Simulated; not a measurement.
# B3Se: a trial structure relaxed, part 2 of 3

Where does B3Se go from the start given, Cu3Au (L1_2) type (Pm-3m, No. 221)?

DFT PBE, scalar-relativistic, plane waves, PAW.

## Step 4: The relaxation

File input.yaml:

```yaml
crystal:
  lattice:
    - [3.4585374305, 0.0, 0.0]
    - [0.0, 3.4585374305, 0.0]
    - [0.0, 0.0, 3.4585374305]
  atoms:
    - { symbol: B, position: [0.0, 0.5, 0.5] }
    - { symbol: B, position: [0.5, 0.0, 0.5] }
    - { symbol: B, position: [0.5, 0.5, 0.0] }
    - { symbol: Se, position: [0.0, 0.0, 0.0] }
basis:
  ecutwfc: 420
kpoints:
  mp_grid: { grid: [14, 14, 14] }
hamiltonian:
  xc: pbe
scf:
  occupations: { method: gaussian, width: 0.1 }
output:
  forces: true
  stress: true
  eigenvalues: true
relax:
  adjacent_minimum: "off"
  f_tol: 0.01
  max_steps: 80
  cell: { stress_tol: 0.05 }
```

The run is started by

```bash
$ dft run input.yaml --threads 1 --pin off --max-ram 2560MiB --backend cpu --events-out ev --progress --plain --runs-dir out
```

Standard output:

```text
Warning: RAYON_NUM_THREADS=1 ignored (pool sized by the plan → 1); use --threads N
Engine: dft, x86_64-unknown-linux-gnu
Pseudopotentials: kind: paw
Pseudopotential: B, paw, valence charge 3, recommended cutoff 420 eV (normal), B.paw
Pseudopotential: Se, paw, valence charge 16, recommended cutoff 420 eV (normal), Se.paw
Functional definition: PBE
  parameter kappa = 0.804
  parameter beta = 0.06672455060314922
  exchange = pbe_x(kappa = kappa, mu = beta*pi^2/3)
  correlation = pbe_c(beta = beta)
Crystal: 4 atoms, lattice volume = 41.369 Å³
Basis set: ecut = 420 eV, 799 PW (Γ), exchange–correlation on 48×48×48 points (8 copies of the dense FFT grid, shifted against one another)
Bands: 17, of which v1, the nominal top of the filled ones, is band 13 counted from 1 (12 counted from 0)
Symmetry: 48 space group operations
Space group: Pm-3m (ITA 221), of the structure as read, at distance tolerance 3.5e-5 Å
k-points: 120 of 2744
Non-local potential: B, projectors of the file, l = 0: 2, l = 1: 2, l = 2: 1
Non-local potential: Se, projectors of the file, l = 0: 2, l = 1: 2, l = 2: 3, l = 3: 1
PAW form: soft (Blöchl's): semilocal exchange-correlation on the pseudo side does not see the compensation charge
PAW one-centre angular grid: B, 110 points (default); XC on 64 Gauss nodes
PAW one-centre angular grid: Se, 590 points (default); XC on 64 Gauss nodes
Initial density: superposition of atomic densities (neutral atoms: chi_scale 0, normalization atom), corrected by the library's trained network
Initial wavefunctions: pseudopotential atomic-orbital guess
Functional: x = pbe(κ = 0.804, μ = 0.2195149727645171), c = pbe(β = 0.06672455060314922)
SCF iter   1: F=—  HF=-5927.915610 eV  |F-HF|=—  |Δ(HF+E_count)|=         —  Δρ=4.01e-3  dr2=9.56e-3  ethr=1.77e-3  ⟨swp⟩=5.0  Hψ=9389  notcnv=0
preconditioner: auto → none  [metal: Δε(μ)=0.017 eV  Ē_g=9.381 eV  σ=0.100 eV  W_gap=0.10  n_scr=6 (ndim 8)  ℏωp=22.4 eV  f_vac=0.000  D(μ)=1.43/eV (n_scr^D=6)  sad-step TF]
SCF iter   2: F=—  HF=-5927.914188 eV  |F-HF|=—  |Δ(HF+E_count)|=   1.42e-3  Δρ=2.71e-3  dr2=5.51e-3  ethr=3.82e-5  ⟨swp⟩=1.1  Hψ=3050  notcnv=0
SCF iter   3: F=—  HF=-5927.912538 eV  |F-HF|=—  |Δ(HF+E_count)|=   1.65e-3  Δρ=3.50e-4  dr2=2.26e-5  ethr=2.20e-5  ⟨swp⟩=2.0  Hψ=2748  notcnv=0  defer=3
SCF iter   4: F=—  HF=-5927.912484 eV  |F-HF|=—  |Δ(HF+E_count)|=   5.40e-5  Δρ=9.05e-5  dr2=2.12e-6  ethr=9.02e-8  ⟨swp⟩=2.0  Hψ=3506  notcnv=0  defer=3
SCF iter   5: F=—  HF=-5927.912483 eV  |F-HF|=—  |Δ(HF+E_count)|=   1.50e-6  Δρ=3.59e-5  dr2=3.66e-7  ethr=8.47e-9  ⟨swp⟩=2.0  Hψ=3424  notcnv=0  defer=3
SCF iter   6: F=-5927.912482 eV  HF=-5927.912483 eV  |F-HF|=2.61e-8  |Δ(HF+E_count)|=   1.61e-7  Δρ=7.30e-6  dr2=1.95e-8  ethr=4.00e-10  ⟨swp⟩=5.0  Hψ=8134  notcnv=0
SCF 1 converged in 6 iterations: F = -5927.912482 eV  dr2 = 1.95e-8
relax step   1: F+E_penalty+E_count = -5927.91248249 eV  Δ(F+E_penalty+E_count) = +0.000e0 eV  max|allowed force component| = 3.570e-30 eV/Å  Δτ_max = 0.0000 Å  P = -2.483 GPa  Ω = 41.369 Å³  (6 SCF iters, dr2 threshold 1.00e-7 eV, accepted)
Crystal: 4 atoms, lattice volume = 40.619 Å³
Basis set: ecut = 420 eV, 751 PW (Γ), exchange–correlation on 48×48×48 points (8 copies of the dense FFT grid, shifted against one another)
Initial density: handed on by an earlier stage of this run
Initial wavefunctions: those handed on with the density
iter 1 solved again at ethr=6.44e-6 eV; its pass at ethr=3.10e-3 eV (dr2=1.61e-3 eV) is discarded
SCF iter   1: F=—  HF=-5927.921186 eV  |F-HF|=—  |Δ(HF+E_count)|=         —  Δρ=1.58e-3  dr2=1.63e-3  ethr=6.44e-6  ⟨swp⟩=1.2  Hψ=10897  notcnv=0
preconditioner: auto → none  [metal: Δε(μ)=0.043 eV  Ē_g=9.509 eV  σ=0.100 eV  W_gap=0.24  n_scr=6 (ndim 8)  ℏωp=22.6 eV  f_vac=0.000  D(μ)=1.39/eV (n_scr^D=6)]
SCF iter   2: F=—  HF=-5927.920755 eV  |F-HF|=—  |Δ(HF+E_count)|=   4.32e-4  Δρ=6.27e-4  dr2=2.24e-4  ethr=6.44e-6  ⟨swp⟩=2.1  Hψ=2595  notcnv=0
SCF iter   3: F=—  HF=-5927.920647 eV  |F-HF|=—  |Δ(HF+E_count)|=   1.08e-4  Δρ=6.18e-5  dr2=9.92e-7  ethr=8.98e-7  ⟨swp⟩=2.0  Hψ=2737  notcnv=0
iter 4 did not close the SCF: its close was put off for the readings that it lacked (scf_convergence_deferred on its scf_iter line)
SCF iter   4: F=-5927.920647 eV  HF=-5927.920647 eV  |F-HF|=5.46e-8  |Δ(HF+E_count)|=   2.02e-7  Δρ=1.12e-5  dr2=3.76e-8  ethr=3.97e-9  ⟨swp⟩=2.0  Hψ=3410  notcnv=0
iter 5 did not close the SCF: its close was put off for the readings that it lacked (scf_convergence_deferred on its scf_iter line)
SCF iter   5: F=-5927.920647 eV  HF=-5927.920647 eV  |F-HF|=3.98e-10  |Δ(HF+E_count)|=   1.85e-8  Δρ=1.73e-6  dr2=4.67e-10  ethr=1.50e-10  ⟨swp⟩=2.0  Hψ=3480  notcnv=0
SCF iter   6: F=-5927.920647 eV  HF=-5927.920647 eV  |F-HF|=1.64e-11  |Δ(HF+E_count)|=  2.73e-11  Δρ=3.68e-7  dr2=2.18e-11  ethr=1.87e-12  ⟨swp⟩=1.0  Hψ=6035  notcnv=0
SCF 2 converged in 6 iterations: F = -5927.920647 eV  dr2 = 2.18e-11
relax step   2: F+E_penalty+E_count = -5927.92064705 eV  Δ(F+E_penalty+E_count) = -8.165e-3 eV  max|allowed force component| = 1.150e-30 eV/Å  Δτ_max = 0.0000 Å  P = -0.728 GPa  Ω = 40.619 Å³  energy of the carried Pulay correction = +5.667e-4 eV  (6 SCF iters, dr2 threshold 4.00e-7 eV, accepted)
Crystal: 4 atoms, lattice volume = 40.316 Å³
iter 1 solved again at ethr=1.12e-6 eV; its pass at ethr=3.10e-3 eV (dr2=2.79e-4 eV) is discarded
SCF iter   1: F=—  HF=-5927.921659 eV  |F-HF|=—  |Δ(HF+E_count)|=         —  Δρ=6.61e-4  dr2=2.84e-4  ethr=1.12e-6  ⟨swp⟩=1.2  Hψ=10675  notcnv=0
preconditioner: auto → none  [metal: Δε(μ)=0.038 eV  Ē_g=9.564 eV  σ=0.100 eV  W_gap=0.21  n_scr=6 (ndim 8)  ℏωp=22.6 eV  f_vac=0.000  D(μ)=1.38/eV (n_scr^D=6)]
SCF iter   2: F=—  HF=-5927.921546 eV  |F-HF|=—  |Δ(HF+E_count)|=   1.13e-4  Δρ=2.61e-4  dr2=3.86e-5  ethr=1.12e-6  ⟨swp⟩=2.1  Hψ=2620  notcnv=0
iter 3 did not close the SCF: its close was put off for the readings that it lacked (scf_convergence_deferred on its scf_iter line)
SCF iter   3: F=-5927.921535 eV  HF=-5927.921535 eV  |F-HF|=2.80e-8  |Δ(HF+E_count)|=   1.15e-5  Δρ=2.60e-5  dr2=1.75e-7  ethr=1.54e-7  ⟨swp⟩=2.0  Hψ=2733  notcnv=0
iter 4 did not close the SCF: its close was put off for the readings that it lacked (scf_convergence_deferred on its scf_iter line)
SCF iter   4: F=-5927.921535 eV  HF=-5927.921535 eV  |F-HF|=1.03e-8  |Δ(HF+E_count)|=   3.27e-8  Δρ=4.73e-6  dr2=6.79e-9  ethr=7.02e-10  ⟨swp⟩=2.1  Hψ=3445  notcnv=0
iter 5 did not close the SCF: its close was put off for the readings that it lacked (scf_convergence_deferred on its scf_iter line)
SCF iter   5: F=-5927.921535 eV  HF=-5927.921535 eV  |F-HF|=6.09e-11  |Δ(HF+E_count)|=   3.59e-9  Δρ=7.47e-7  dr2=8.39e-11  ethr=2.72e-11  ⟨swp⟩=2.0  Hψ=3482  notcnv=0
SCF iter   6: F=-5927.921535 eV  HF=-5927.921535 eV  |F-HF|=4.55e-12  |Δ(HF+E_count)|=  6.37e-12  Δρ=1.53e-7  dr2=3.81e-12  ethr=1.00e-12  ⟨swp⟩=1.0  Hψ=5739  notcnv=0
SCF 3 converged in 6 iterations: F = -5927.921535 eV  dr2 = 3.81e-12
relax step   3: F+E_penalty+E_count = -5927.92153458 eV  Δ(F+E_penalty+E_count) = -8.875e-4 eV  max|allowed force component| = 9.963e-31 eV/Å  Δτ_max = 0.0000 Å  P = +0.040 GPa  Ω = 40.316 Å³  energy of the carried Pulay correction = +7.985e-4 eV  (6 SCF iters, dr2 threshold 4.00e-7 eV, accepted)
Initial wavefunctions: pseudopotential atomic-orbital guess (no wavefunctions were taken with the density)
iter 1 solved again at ethr=5.77e-9 eV; its pass at ethr=3.10e-3 eV (dr2=1.44e-6 eV) is discarded
SCF iter   1: F=—  HF=-5927.920822 eV  |F-HF|=—  |Δ(HF+E_count)|=         —  Δρ=3.74e-5  dr2=5.67e-8  ethr=5.77e-9  ⟨swp⟩=3.0  Hψ=15714  notcnv=0
preconditioner: auto → none  [metal: Δε(μ)=0.042 eV  Ē_g=9.567 eV  σ=0.100 eV  W_gap=0.24  n_scr=6 (ndim 8)  ℏωp=22.6 eV  f_vac=0.000  D(μ)=1.37/eV (n_scr^D=6)]
SCF iter   2: F=—  HF=-5927.920785 eV  |F-HF|=—  |Δ(HF+E_count)|=   3.78e-5  Δρ=1.91e-5  dr2=1.47e-8  ethr=2.27e-10  ⟨swp⟩=2.0  Hψ=3552  notcnv=0
SCF iter   3: F=—  HF=-5927.920785 eV  |F-HF|=—  |Δ(HF+E_count)|=   1.21e-7  Δρ=4.97e-6  dr2=1.06e-9  ethr=5.89e-11  ⟨swp⟩=2.0  Hψ=2912  notcnv=0
iter 4 did not close the SCF: its close was put off for the readings that it lacked (scf_convergence_deferred on its scf_iter line)
SCF iter   4: F=-5927.920785 eV  HF=-5927.920785 eV  |F-HF|=3.64e-12  |Δ(HF+E_count)|=   8.70e-9  Δρ=3.13e-7  dr2=2.12e-11  ethr=4.25e-12  ⟨swp⟩=2.0  Hψ=2961  notcnv=0
iter 5 did not close the SCF: its close was put off for the readings that it lacked (scf_convergence_deferred on its scf_iter line)
SCF iter   5: F=-5927.920785 eV  HF=-5927.920785 eV  |F-HF|=9.09e-13  |Δ(HF+E_count)|=  6.37e-12  Δρ=1.60e-8  dr2=3.73e-14  ethr=1.00e-12  ⟨swp⟩=1.0  Hψ=2040  notcnv=0
iter 6 did not close the SCF: its close was put off for the readings that it lacked (scf_convergence_deferred on its scf_iter line)
SCF iter   6: F=-5927.920785 eV  HF=-5927.920785 eV  |F-HF|=0.00e0  |Δ(HF+E_count)|=  9.09e-13  Δρ=3.49e-9  dr2=3.63e-15  ethr=1.00e-12  ⟨swp⟩=1.0  Hψ=2040  notcnv=0
iter 7 did not close the SCF: its close was put off for the readings that it lacked (scf_convergence_deferred on its scf_iter line)
SCF iter   7: F=-5927.920785 eV  HF=-5927.920785 eV  |F-HF|=0.00e0  |Δ(HF+E_count)|=    0.00e0  Δρ=5.57e-10  dr2=4.55e-17  ethr=1.00e-12  ⟨swp⟩=1.0  Hψ=2040  notcnv=0
SCF iter   8: F=-5927.920785 eV  HF=-5927.920785 eV  |F-HF|=1.82e-12  |Δ(HF+E_count)|=  1.82e-12  Δρ=7.84e-11  dr2=1.52e-18  ethr=1.00e-12  ⟨swp⟩=1.1  Hψ=4570  notcnv=0
SCF 4 converged in 8 iterations: F = -5927.920785 eV  dr2 = 1.52e-18
relax step   4: F+E_penalty+E_count = -5927.92078469 eV  Δ(F+E_penalty+E_count) = +7.499e-4 eV  max|allowed force component| = 3.759e-31 eV/Å  Δτ_max = 0.0000 Å  P = +0.027 GPa  Ω = 40.316 Å³  stress off target by 2.66e-2 GPa  SCF on the basis re-selected at this cell (its energy is not comparable with the rows above)  (8 SCF iters)
basis re-selected at this cell: Δ(F+E_penalty+E_count) = +7.499e-4 eV, ΔP = -0.014 GPa vs the last step (what re-selecting the basis moved, of the pressure what is left beyond the Pulay correction that the steps carried, after the strain that the cell walked since its last selection, with what the two solves' SCF thresholds leave and, on support functions, any second-order correction that the steps lacked; it is no measure of the basis error at this ecutwfc). This SCF's stress stands 2.66e-2 GPa from its target on what of the cell is left free (relax.cell.stress_tol is 5.00e-2 GPa) and its largest allowed force component is 3.76e-31 eV/Å (relax.f_tol is 1.00e-2 eV/Å): within both
SCF converged after 8 iterations
Free energy (F): -5927.920785 eV
Harris-Foulkes:  -5927.920785 eV  (|F-HF|=1.82e-12)
Internal energy: -5927.913947 eV  (E = F + TS)
E sigma→0 (E₀):  -5927.917366 eV
Entropy (-TS):   -0.006838 eV (-1.709 meV/atom)
Fermi energy:    12.358841 eV
--- Per-component energies (eV) ---
  E_band       = -292.207984
  E_kinetic    = 240.518262
  E_local      = -2356.153252  (includes V_loc(G=0)·N_el)
  E_nonlocal   = -550.261933
  E_hartree    = 1186.903345
  E_xc         = -195.637125
  E_vxc        = -206.421874  (∫ρ·V_xc dr)
  E_paw        = -2148.981643  (= ΣΔE_a)
  E_vpaw       = 206.304730  (= ΣTr[D̂ρ^β])
  E_aug_tail   = -0.000607  (compensation charges beyond the density's cutoff)
  E_ewald      = -2104.300994
  E_smearing   = -0.006838  (= −TS)
  E_closure    = -0.000000  (closes the sum)
  Σ components = -5927.920785   (vs F -5927.920785, Δ=0.00e0)
--- Forces (eV/Å), atoms counted from 1 ---
  atom   1  B      0.00000000    -0.00000000    -0.00000000
  atom   2  B      0.00000000     0.00000000     0.00000000
  atom   3  B     -0.00000000    -0.00000000     0.00000000
  atom   4  Se    -0.00000000    -0.00000000    -0.00000000
  max |Σ_I F_I| component: 4.27e-31 eV/Å
--- Stress (GPa, compression-positive) ---
        0.026635       0.000000      -0.000000
        0.000000       0.026635      -0.000000
       -0.000000      -0.000000       0.026635
  P = ⅓ Tr σ = 0.0266 GPa (0.266 kbar)
--- Band table (eV; the first three rows and the last of 120) ---
  k-point 0: bands = ["-37.4657", "-37.4657", "-37.4614", "-37.4614", "-37.4614", "-5.6068", "5.8027", "5.8027", "5.8027", "5.9361", "9.5697", "9.5697", "15.1305", "15.1305", "15.1305", "15.4667", "15.4667"]
  k-point 1: bands = ["-37.4657", "-37.4656", "-37.4614", "-37.4614", "-37.4614", "-5.5600", "4.8175", "5.8609", "5.8609", "6.6235", "9.6124", "10.0031", "14.8988", "14.8988", "14.9263", "15.2978", "15.4170"]
  k-point 2: bands = ["-37.4657", "-37.4652", "-37.4615", "-37.4615", "-37.4614", "-5.4221", "3.6610", "6.0349", "6.0349", "7.0798", "9.7405", "11.1037", "14.1213", "14.1213", "14.3950", "14.8492", "15.5348"]
  k-point 119: bands = ["-37.4628", "-37.4628", "-37.4628", "-37.4617", "-37.4617", "-1.7651", "3.5284", "3.5284", "3.5284", "6.1464", "6.2753", "6.2753", "6.2753", "19.6711", "19.6711", "19.6711", "20.0067"]
--- Relaxed structure (3 steps of the walk, 3 accepted, 1 SCFs on fresh bases) ---
  F+E_penalty+E_count = -5927.92078469 eV   max|allowed force component| = 3.759e-31 eV/Å   (the final SCF, on the basis selected at the relaxed cell)
  cell:  # Å, volume = 40.3159 Å³
    - [3.428929956789194, 1.6049416203226965e-35, -4.49383653690355e-34]
    - [1.6049416203226965e-35, 3.428929956789194, 0.0]
    - [-4.49383653690355e-34, 0.0, 3.428929956789194]
  atoms:
    - { symbol: B, position: [3.4803908861187956e-36, 0.5, 0.5] }
    - { symbol: B, position: [0.5, -2.175244303816336e-37, 0.5] }
    - { symbol: B, position: [0.5, 0.5, 1.4501628692165078e-36] }
    - { symbol: Se, position: [3.480390886135152e-36, 7.250814346072035e-38, -1.450162869217045e-36] }
```

Run time: 19 s. Hardware: 1 thread of Intel Xeon Platinum 8488C (Sapphire Rapids), shared host; peak memory 0.44 GiB.

The steps of the relaxation:

```csv
step,energy from step 1 (eV/cell),largest force component (eV/Å),pressure (GPa),volume (Å³)
1,0.0000,0.0000,-2.48,41.37
2,-0.0082,0.0000,-0.73,40.62
3,-0.0091,0.0000,0.04,40.32
4,-0.0083,0.0000,0.03,40.32
```

Step 1 is the start. Step 4 repeats the geometry before it on a plane-wave basis chosen anew for that cell, so its energy need not be comparable with the rows above.

|  | before | after | change |
| --- | --- | --- | --- |
| a (Å) | 3.459 | 3.429 | -0.9 % |
| b (Å) | 3.459 | 3.429 | -0.9 % |
| c (Å) | 3.459 | 3.429 | -0.9 % |
| volume (Å³/atom) | 10.34 | 10.08 | -2.5 % |
| shortest distance (Å) | 2.446 | 2.425 | -0.9 % |
| space group (0.01 Å) | Pm-3m | Pm-3m | same |

Forces and stress were held to the start's 48 operations: a distortion of lower symmetry was not tested.

## Step 5: Reference for the rattle test

File input.yaml:

```yaml
crystal:
  lattice:
    - [3.4289299568, 0.0, 0.0]
    - [0.0, 3.4289299568, 0.0]
    - [0.0, 0.0, 6.8578599136]
  atoms:
    - { symbol: B, position: [0.0, 0.5, 0.25] }
    - { symbol: B, position: [0.0, 0.5, 0.75] }
    - { symbol: B, position: [0.5, 0.0, 0.25] }
    - { symbol: B, position: [0.5, 0.0, 0.75] }
    - { symbol: B, position: [0.5, 0.5, 0.0] }
    - { symbol: B, position: [0.5, 0.5, 0.5] }
    - { symbol: Se, position: [0.0, 0.0, 0.5] }
    - { symbol: Se, position: [0.0, 0.0, 1.0] }
basis:
  ecutwfc: 420
kpoints:
  mp_grid: { grid: [8, 8, 4] }
hamiltonian:
  xc: pbe
scf:
  occupations: { method: gaussian, width: 0.1 }
output:
  forces: true
  stress: true
  eigenvalues: true
```

The run is started by

```bash
$ dft run input.yaml --threads 1 --pin off --max-ram 2560MiB --backend cpu --events-out ev --progress --plain --runs-dir out
```

Standard output, shortened:

```text
Warning: RAYON_NUM_THREADS=1 ignored (pool sized by the plan → 1); use --threads N
[...]
[... 4 set-up lines as earlier in the session ...]
[...]
Crystal: 8 atoms, lattice volume = 80.632 Å³
[...]
  atom   5  B      0.00000000    -0.00000000     0.00000000
  atom   6  B      0.00000000    -0.00000000     0.00000000
  atom   7  Se     0.00000000    -0.00000000     0.00000000
  atom   8  Se     0.00000000     0.00000000     0.00000000
[...]
--- Stress (GPa, compression-positive) ---
        0.737146      -0.000000       0.000000
        0.000000       0.737146       0.000000
        0.000000       0.000000       0.737149
  P = ⅓ Tr σ = 0.7371 GPa (7.371 kbar)
--- Band table (eV; the first three rows and the last of 45) ---
[...]
```

Wall time 6.9 s (1 thread of Intel Xeon Platinum 8488C (Sapphire Rapids), shared host); peak memory 0.43 GiB.

The cell is 2 times the relaxed one, so that distortions of longer period can show.

(Continued in part 3 of 3.)
